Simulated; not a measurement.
# LiNbO2: the cost of one run

Method: DFT, PBE, plane-wave PAW, default files, scalar-relativistic, frozen cores, as far as a step names no other.

## 1. The structure to begin with

Symmetry: P6_3/mmc, No. 194, hexagonal system. The conventional cell has a = 2.921 Å, b = 2.921 Å, c = 10.459 Å, α = 90.00°, β = 90.00°, γ = 120.00°. Li (site symmetry -3m) is surrounded by 6 O at 2.16 Å. Nb (site symmetry -6m2) is surrounded by 6 O at 2.11 Å. O (site symmetry 3m) has 3 Nb at 2.11 Å and 3 Li at 2.16 Å as nearest neighbours.

Structure file:

```xyz
8
Lattice="2.9210 0.0000 0.0000 -1.4605 2.5297 0.0000 0.0000 0.0000 10.4590" Properties=species:S:1:pos:R:3 pbc="T T T"
Li    0.0000    0.0000    0.0000
Li    0.0000    0.0000    5.2295
Nb    0.0000    1.6864    7.8442
Nb    1.4605    0.8432    2.6147
O     0.0000    1.6864    1.3440
O     1.4605    0.8432    6.5735
O     0.0000    1.6864    3.8855
O     1.4605    0.8432    9.1150
```

The earlier run gave: gap on the mesh 1.60 eV, largest force 1.314 eV/Å, pressure 6.6 GPa.

Site by site (atoms counted from 1):

| site | atoms | first shell | V_zz (10²¹ V/m²) | η | C_Q (MHz) |
| --- | --- | --- | --- | --- | --- |
| Li | 1, 2 | 6 O at 2.16 Å | 0.008 | 0.00 | -0.008 (⁷Li) |
| Nb | 3, 4 | 6 O at 2.11 Å | 4.56 | 0.00 | -35.3 (⁹³Nb) |
| O | 5, 6, 7, 8 | 3 Nb at 2.11 Å, 3 Li at 2.16 Å | -2.46 | 0.00 | 1.52 (¹⁷O) |

Conventions: |V_zz| ≥ |V_yy| ≥ |V_xx|, η = (V_xx − V_yy)/V_zz, C_Q = eQV_zz/h. Quadrupole moments are those of Pyykkö's year-2017 table.

## 2. Z stretched by +2 %, ions relaxed

input.yaml reads:

```yaml
crystal:
  lattice:
    - [2.9209999115, 0.0, 0.0]
    - [-1.4604999557, 2.5296601278, 0.0]
    - [0.0, 0.0, 10.66818]
  atoms:
    - { symbol: Li, position: [0.0, 0.0, 0.0] }
    - { symbol: Li, position: [0.0, 0.0, 0.5] }
    - { symbol: Nb, position: [0.3333333333, 0.6666666667, 0.75], spin: 2.0 }
    - { symbol: Nb, position: [0.6666666667, 0.3333333333, 0.25], spin: 2.0 }
    - { symbol: O, position: [0.3333333333, 0.6666666667, 0.1232868518] }
    - { symbol: O, position: [0.6666666667, 0.3333333333, 0.6232868518] }
    - { symbol: O, position: [0.3333333333, 0.6666666667, 0.3767131482] }
    - { symbol: O, position: [0.6666666667, 0.3333333333, 0.8767131482] }
magnetization:
  spin_polarized: true
kpoints:
  mp_grid: { grid: [12, 12, 3] }
scf:
  occupations: { method: fermi_dirac, width: 0.02 }
hamiltonian:
  xc: pbe
  pseudopotentials: { kind: paw, frozen_core: stored }
output:
  forces: true
  stress: true
  populations: true
  efg: { quadrupole_moments_barn: { Li: -0.0401, Nb: -0.32, O: -0.02558 } }
relax:
  f_tol: 0.02
  max_steps: 60
```

Command:

```bash
> dft run input.yaml --threads 1 --pin off --max-ram 3072MiB --backend cpu --events-out ev --progress --plain --runs-dir out
```

Q: Estimate wall time and peak memory on 1 thread of Intel Xeon at 2.50GHz (Skylake/Cascade Lake), shared host.

About 71 s, with a peak of 0.53 GiB.
